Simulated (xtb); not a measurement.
# triplet C2H7BZn: GFN2-xTB, part 2 of 2

xtb 6.7.1.

## Step 3: A single-point energy at GFN2-xTB (CPCM-X hexane)

The input, mol.xyz:

```xyz
11

B     -0.62550     2.77995    -0.34729
Zn     0.46055     1.11060     0.38840
C      0.90614    -0.89445     0.64400
C     -0.15124    -1.62518    -0.19634
H     -0.45892     3.22192    -1.41988
H     -1.51976     3.27036     0.22977
H      1.89180    -1.20654     0.29019
H      0.83328    -1.26211     1.67065
H     -1.16174    -1.39642     0.14950
H     -0.08408    -1.34573    -1.25007
H     -0.02504    -2.70940    -0.13833
```

Command:

```bash
xtb mol.xyz -u 2 --cpcmx hexane --scc --norestart > out.txt
```

Output:

```text
* xtb version 6.7.1
   ID    Z sym.   atoms
    1    5 B      1
    2   30 Zn     2
    3    6 C      3, 4
    4    1 H      5-11

           -------------------------------------------------
          |                Calculation Setup                |
           -------------------------------------------------

          program call               : xtb mol.xyz -u 2 --cpcmx hexane --scc --norestart
          coordinate file            : mol.xyz
          omp threads                :                     1

           -------------------------------------------------
          |                 G F N 2 - x T B                 |
           -------------------------------------------------

      * Hamiltonian:
        H0-scaling (s, p, d)           1.850000    2.230000    2.230000
        zeta-weighting                 0.500000
      * Dispersion:
        s8                             2.700000
        a1                             0.520000
        a2                             5.000000
        s9                             5.000000
      * Repulsion:
        kExp                           1.500000    1.000000
        rExp                           1.000000
      * Coulomb:
        alpha                          2.000000
        third order                    shell-resolved
        anisotropic                    true
        a3                             3.000000
        a5                             4.000000
        cn-shift                       1.200000
        cn-exp                         4.000000
        max-rad                        5.000000

      * Solvation model:               COSMO
        Solvent                        infinity
        Parameter file                 internal GFN-xTB/COSMO
        Dielectric constant                  Infinity
        Reference state                gsolv [1 M gas/solution]
        Free energy shift                  0.0000E+00 Eh       0.0000E+00 kcal/mol
        Temperature                        2.9815E+02 K
        Density                            1.0000E+00 kg/L
        Solvent mass                       1.8000E+01 g/mol
        vdW Radii scaling                  1.0000E+00
        Surface tension                    1.0000E-05 Eh       1.5569E+01 dyn/cm
        Grid points                               230 per atom

          ...................................................
          :                      SETUP                      :
          :.................................................:
          :  # basis functions                  23          :
          :  # atomic orbitals                  23          :
          :  # shells                           15          :
          :  # electrons                        20          :
          :  max. iterations                   250          :
          :  Hamiltonian                  GFN2-xTB          :
          :  restarted?                      false          :
          :  GBSA solvation                   true          :
          :  PC potential                    false          :
          :  electronic temp.          300.0000000     K    :
          :  accuracy                    1.0000000          :
          :  -> integral cutoff          0.2500000E+02      :
          :  -> integral neglect         0.1000000E-07      :
          :  -> SCF convergence          0.1000000E-05 Eh   :
          :  -> wf. convergence          0.1000000E-03 e    :
          :  Broyden damping             0.4000000          :
          :  net charge                          0          :
          :  unpaired electrons                  2          :
          ...................................................

 iter      E             dE          RMSdq      gap      omega  full diag
   1     -9.2945021 -0.929450E+01  0.120E+01    1.89       0.0  T
   2     -9.3616936 -0.671915E-01  0.614E+00    4.49       1.0  T
   3     -9.5057446 -0.144051E+00  0.489E+00    2.02       1.0  T
   4     -9.5717754 -0.660308E-01  0.164E+00    2.53       1.0  T
   5     -9.5911238 -0.193484E-01  0.609E-01    2.19       1.0  T
   6     -9.5902088  0.915054E-03  0.272E-01    2.27       1.0  T
   7     -9.5906606 -0.451839E-03  0.105E-01    2.25       1.0  T
   8     -9.5906323  0.283137E-04  0.288E-02    2.26       1.0  T
   9     -9.5905961  0.362340E-04  0.304E-02    2.26       1.0  T
  10     -9.5904811  0.114994E-03  0.685E-03    2.26       4.4  T
  11     -9.5904978 -0.166884E-04  0.249E-03    2.26      12.1  T
  12     -9.5904917  0.611731E-05  0.933E-04    2.26      32.3  T
  13     -9.5904928 -0.117642E-05  0.913E-05    2.26     330.4  T
  14     -9.5904927  0.136419E-06  0.327E-05    2.26     921.8  T
  15     -9.5904927  0.277109E-07  0.521E-06    2.26    5784.1  T

   *** convergence criteria satisfied after 15 iterations ***

         #    Occupation            Energy/Eh            Energy/eV
      -------------------------------------------------------------
         1        2.0000           -0.6062988             -16.4982
       ...           ...                  ...                  ...
         5        2.0000           -0.4639300             -12.6242
         6        2.0000           -0.4590942             -12.4926
         7        2.0000           -0.4362916             -11.8721
         8        2.0000           -0.4200547             -11.4303
         9        2.0000           -0.3935914             -10.7102
        10        1.0000           -0.3216400              -8.7523
        11        1.0000           -0.2187105              -5.9514 (HOMO)
        12                         -0.1356267              -3.6906 (LUMO)
        13                         -0.0677875              -1.8446
        14                          0.0086151               0.2344
        15                          0.1237426               3.3672
        16                          0.1636078               4.4520
       ...                                ...                  ...
        23                          0.8232652              22.4022
      -------------------------------------------------------------
                  HL-Gap            0.0830838 Eh            2.2608 eV
             Fermi-level           -0.2673922 Eh           -7.2761 eV

 transition dipole moment (au) for excitation:          10          11
     X       Y       Z
  -0.3140  -0.1147  -0.1924  total (au/Debye):    0.386   0.980
 dE (eV)             :    2.801
 oscillator strength :  0.14437E-01

 SCC (total)                   0 d,  0 h,  0 min,  0.147 sec
 SCC setup                      ...        0 min,  0.001 sec (  0.558%)
 Dispersion                     ...        0 min,  0.000 sec (  0.032%)
 classical contributions        ...        0 min,  0.000 sec (  0.013%)
 integral evaluation            ...        0 min,  0.001 sec (  0.395%)
 iterations                     ...        0 min,  0.135 sec ( 91.787%)
 molecular gradient             ...        0 min,  0.007 sec (  4.714%)
 printout                       ...        0 min,  0.004 sec (  2.484%)

         :::::::::::::::::::::::::::::::::::::::::::::::::::::
         ::                     SUMMARY                     ::
         :::::::::::::::::::::::::::::::::::::::::::::::::::::
         :: total energy              -9.468072956573 Eh    ::
         :: total w/o Gsasa/hb        -9.464327314691 Eh    ::
         :: gradient norm              0.043887735340 Eh/a0 ::
         :: HOMO-LUMO gap              2.260825383687 eV    ::
         ::.................................................::
         :: SCC energy                -9.590486896792 Eh    ::
         :: -> isotropic ES            0.061723940608 Eh    ::
         :: -> anisotropic ES          0.005807617227 Eh    ::
         :: -> anisotropic XC          0.007254678186 Eh    ::
         :: -> dispersion             -0.004729434025 Eh    ::
         :: -> Gsolv                  -0.011169241544 Eh    ::
         ::    -> Gelec               -0.007423599661 Eh    ::
         ::    -> Gsasa               -0.003745641882 Eh    ::
         ::    -> Ghb                  0.000000000000 Eh    ::
         ::    -> Gshift               0.000000000000 Eh    ::
         :: repulsion energy           0.122413940219 Eh    ::
         :: add. restraining           0.000000000000 Eh    ::
         :: total charge               0.000000000000 e     ::
         :::::::::::::::::::::::::::::::::::::::::::::::::::::

           -------------------------------------------------
          |      CPCM-X post-SCF solvation evaluation       |
           -------------------------------------------------

 iter      E             dE          RMSdq      gap      omega  full diag
   1     -9.5696127 -0.956961E+01  0.178E+00    1.89       0.0  T
   2     -9.5682077  0.140499E-02  0.109E+00    2.52       1.0  T
   3     -9.5801953 -0.119876E-01  0.607E-01    2.10       1.0  T
   4     -9.5817298 -0.153450E-02  0.200E-01    2.19       1.0  T
   5     -9.5816944  0.354390E-04  0.125E-01    2.22       1.0  T
   6     -9.5818270 -0.132636E-03  0.251E-02    2.21       1.2  T
   7     -9.5818277 -0.647984E-06  0.147E-02    2.21       2.0  T
   8     -9.5818282 -0.561820E-06  0.444E-03    2.21       6.8  T
   9     -9.5818283 -0.315651E-07  0.554E-04    2.21      54.4  T
  10     -9.5818283 -0.259622E-09  0.123E-04    2.21     245.4  T
     SCC iter.                  ...        0 min,  0.002 sec
     gradient                   ...        0 min,  0.001 sec
```

Standard error:

```text
normal termination of xtb
```

It took 0.37 s on 1 thread of Intel Xeon Platinum 8259CL at 2.50GHz (Skylake/Cascade Lake), shared host.

## Step 4: Results

This closing draws on all 2 parts.

Level: GFN2-xTB.

| quantity | value |
| --- | --- |
| gas phase: total energy | -9.45941 Eh |
| gas phase: dipole moment | 3.62 D |
| gas phase: HOMO energy (partly filled) | -5.89 eV |
| gas phase: LUMO energy | -3.68 eV |
| gas phase: dispersion energy | -12.08 kJ/mol |
| gas phase: mean polarisability (D4 model) | 62.8 bohr³ |
| CPCM-X, hexane: total energy | -9.46317 Eh |
| energy change from gas to solvent at fixed shape | -0.102 eV |

In words: The solvent model (CPCM-X, hexane) lowers the energy by 0.10 eV (−9.9 kJ/mol) at the same shape.
